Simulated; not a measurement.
# Li3Br: a trial structure relaxed, part 2 of 2

Where does Li3Br go from the start given, anti-ReO3 type (Pm-3m, No. 221)?

DFT PBE, scalar-relativistic, plane waves, PAW. Earlier steps stand in the parts before.

### Step 4. Relaxing cell and atoms

Input file input.yaml:

```yaml
crystal:
  lattice:
    - [5.0140701216, 0.0, 0.0]
    - [0.0, 5.0140701216, 0.0]
    - [0.0, 0.0, 5.0140701216]
  atoms:
    - { symbol: Li, position: [0.5, 0.0, 0.0] }
    - { symbol: Li, position: [0.0, 0.5, 0.0] }
    - { symbol: Li, position: [0.0, 0.0, 0.5] }
    - { symbol: Br, position: [0.0, 0.0, 0.0] }
basis:
  ecutwfc: 420
kpoints:
  mp_grid: { grid: [10, 10, 10] }
hamiltonian:
  xc: pbe
scf:
  occupations: { method: gaussian, width: 0.1 }
output:
  forces: true
  stress: true
  eigenvalues: true
relax:
  adjacent_minimum: "off"
  f_tol: 0.01
  max_steps: 80
  cell: { stress_tol: 0.05 }
```

On the command line:

```bash
$ dft run input.yaml --threads 1 --pin off --max-ram 2560MiB --backend cpu --events-out ev --progress --plain --runs-dir out
```

The program printed (excerpt; [...] marks lines left out):

```text
Warning: RAYON_NUM_THREADS=1 ignored (pool sized by the plan → 1); use --threads N
[...]
Pseudopotentials: kind: paw
Pseudopotential: Li, paw, valence charge 3, recommended cutoff 420 eV (normal), Li.paw
Pseudopotential: Br, paw, valence charge 7, recommended cutoff 420 eV (normal), Br.paw
Functional definition: PBE
[...]
Crystal: 4 atoms, lattice volume = 126.058 Å³
Basis set: ecut = 420 eV, 2517 PW (Γ), exchange–correlation on 72×72×72 points (8 copies of the dense FFT grid, shifted against one another)
Bands: 12, of which v1, the nominal top of the filled ones, is band 8 counted from 1 (7 counted from 0)
Symmetry: 48 space group operations
Space group: Pm-3m (ITA 221), of the structure as read, at distance tolerance 5.0e-5 Å
k-points: 56 of 1000
[...]
SCF iter   1: F=—  HF=-3398.653554 eV  |F-HF|=—  |Δ(HF+E_count)|=         —  Δρ=3.18e-3  dr2=2.81e-2  ethr=1.77e-3  ⟨swp⟩=6.6  Hψ=4320  notcnv=0
[...]
  P = ⅓ Tr σ = 0.0031 GPa (0.031 kbar)
--- Band table (eV; the first three rows and the last of 56) ---
  k-point 0: bands = ["-46.8101", "-46.8070", "-46.8070", "-16.2793", "-4.7911", "-4.7911", "-4.7911", "-0.1357", "4.0513", "4.0513", "5.0315", "5.0315"]
[...]
--- Relaxed structure (3 steps of the walk, 3 accepted, 1 SCFs on fresh bases) ---
  F+E_penalty+E_count = -3398.66235064 eV   max|allowed force component| = 3.406e-30 eV/Å   (the final SCF, on the basis selected at the relaxed cell)
  cell:  # Å, volume = 128.7713 Å³
    - [5.049786665455341, -4.172848212839012e-34, 2.5679065925163148e-34]
    - [-4.172848212839012e-34, 5.049786665455341, 0.0]
    - [0.0, 0.0, 5.049786665455341]
  atoms:
    - { symbol: Li, position: [0.5000000000000001, 6.241708001146521e-35, -1.6004379490144407e-36] }
    - { symbol: Li, position: [-4.321182462332872e-35, 0.5000000000000001, -1.600437948991149e-36] }
    - { symbol: Li, position: [-8.16223353995355e-35, -2.080569333715313e-35, 0.5000000000000001] }
    - { symbol: Br, position: [1.4563985336014798e-34, -4.001094872532056e-35, 1.6004379489736817e-36] }
```

Run time: 23 s. Hardware: 1 thread of Arm Neoverse V2, shared host; peak memory 0.39 GiB.

Step by step:

```csv
step,energy from step 1 (eV/cell),largest force component (eV/Å),pressure (GPa),volume (Å³)
1,0.0000,0.0000,0.23,126.06
2,-0.0014,0.0000,0.11,127.39
3,-0.0019,0.0000,0.00,128.77
4,-0.0019,0.0000,0.00,128.77
```

Step 1 is the start. Step 4 repeats the geometry before it on a plane-wave basis chosen anew for that cell, so its energy need not be comparable with the rows above.

|  | before | after | change |
| --- | --- | --- | --- |
| a (Å) | 5.014 | 5.050 | +0.7 % |
| b (Å) | 5.014 | 5.050 | +0.7 % |
| c (Å) | 5.014 | 5.050 | +0.7 % |
| volume (Å³/atom) | 31.51 | 32.19 | +2.2 % |
| shortest distance (Å) | 2.507 | 2.525 | +0.7 % |
| space group (0.01 Å) | Pm-3m | Pm-3m | same |

The run keeps the 48 symmetry operations of the start, so it could not have lowered the symmetry.

### Step 5. Variant: mp_grid.grid [8, 8, 8], occupations.method tetrahedron, width left out

Input file input.yaml:

```yaml
crystal:
  lattice:
    - [5.0497866655, 0.0, 0.0]
    - [0.0, 5.0497866655, 0.0]
    - [0.0, 0.0, 5.0497866655]
  atoms:
    - { symbol: Li, position: [0.5, 0.0, 0.0] }
    - { symbol: Li, position: [0.0, 0.5, 0.0] }
    - { symbol: Li, position: [0.0, 0.0, 0.5] }
    - { symbol: Br, position: [0.0, 0.0, 0.0] }
basis:
  ecutwfc: 420
kpoints:
  mp_grid: { grid: [8, 8, 8] }
hamiltonian:
  xc: pbe
scf:
  occupations: { method: tetrahedron }
output:
  forces: true
  eigenvalues: true
  stress: true
```

On the command line:

```bash
$ dft run input.yaml --threads 1 --pin off --max-ram 2560MiB --backend cpu --events-out ev --progress --plain --runs-dir out
```

The program printed (excerpt; [...] marks lines left out):

```text
Warning: output.forces, output.stress, relax.cell or npt_langevin: where a Kohn–Sham band that disperses or a degenerate level is filled in part under the method tetrahedron, the forces or the stress that this run publishes need not agree with its energy (scf.occupations.method in the [...]
Warning: RAYON_NUM_THREADS=1 ignored (pool sized by the plan → 1); use --threads N
[...]
[... 4 set-up lines as earlier in the session ...]
[...]
Crystal: 4 atoms, lattice volume = 128.771 Å³
Basis set: ecut = 420 eV, 2517 PW (Γ), exchange–correlation on 72×72×72 points (8 copies of the dense FFT grid, shifted against one another)
Bands: 12, of which v1, the nominal top of the filled ones, is band 8 counted from 1 (7 counted from 0)
[... 2 set-up lines as earlier in the session ...]
k-points: 35 of 512
[...]
SCF converged after 7 iterations
Stability not checked: this state was not tested for a lower state beside it, because cold or Methfessel-Paxton smearing, or corrected tetrahedra, fill the levels in a way that the test cannot read (fill_not_monotonic; see scf.lower_state_search)
Free energy (F): -3398.656683 eV
[...]
E sigma→0 (E₀):  -3398.656683 eV
Entropy (-TS):   -0.000047 eV (-0.012 meV/atom)
Fermi energy:    1.666526 eV
[...]
--- Forces (eV/Å), atoms counted from 1 ---
  atom   1  Li     0.00000000    -0.00000000    -0.00000000
  atom   2  Li     0.00000000    -0.00000000     0.00000000
  atom   3  Li     0.00000000    -0.00000000     0.00000000
  atom   4  Br    -0.00000000    -0.00000000     0.00000000
[...]
--- Stress (GPa, compression-positive) ---
       -0.033276       0.000000       0.000000
        0.000000      -0.033276       0.000000
        0.000000       0.000000      -0.033276
  P = ⅓ Tr σ = -0.0333 GPa (-0.333 kbar)
--- Band table (eV; the first three rows and the last of 35) ---
  k-point 0: bands = ["-46.8067", "-46.8036", "-46.8036", "-16.2819", "-4.7923", "-4.7923", "-4.7923", "-0.1357", "4.0518", "4.0518", "5.0316", "5.0316"]
[...]
```

Run time: 3.5 s. Hardware: 1 thread of Arm Neoverse V2, shared host; peak memory 0.34 GiB.

| run | ending | energy change | pressure (GPa) | gap (eV) | force (eV/Å) | cycles | time |
| --- | --- | --- | --- | --- | --- | --- | --- |
| step 4 | converged | 0 | 0.0 | 0.00 | 0.00 | - | 23 s |
| variant | converged | +0.8 meV/atom (σ→0) | 0.0 | 0.00 | 0.00 | 7 | 3.5 s |

Changing the k-point mesh and smearing moves the energy by +0.8 meV/atom (σ→0 values). More than one kind of setting changed, and this run alone doesn't tell their shares apart.

### Step 6. Results

What follows sums up all 2 parts. Changes of volume or cell count from the first structure of part 1.

Formation energies count from the elements, computed with the same settings in runs not shown here.

```
                          quantity                                                                      value
                              cell  a = 5.050 Å, b = 5.050 Å, c = 5.050 Å, α = 90.00°, β = 90.00°, γ = 90.00°
                       space group                                                            Pm-3m (No. 221)
                            volume                                                              32.19 Å³/atom
                   gap on the mesh                                                               none (metal)
formation energy from the elements                                                             -0.355 eV/atom
```

In words: The space group stayed Pm-3m, and from the first guess the volume went from 20.85 to 32.19 Å³/atom. With -0.35 eV/atom it lies under the elements, which doesn't yet make it stable against other compounds of them. The final runs have no spin polarisation, so no magnetic state was tried and one may lie lower.
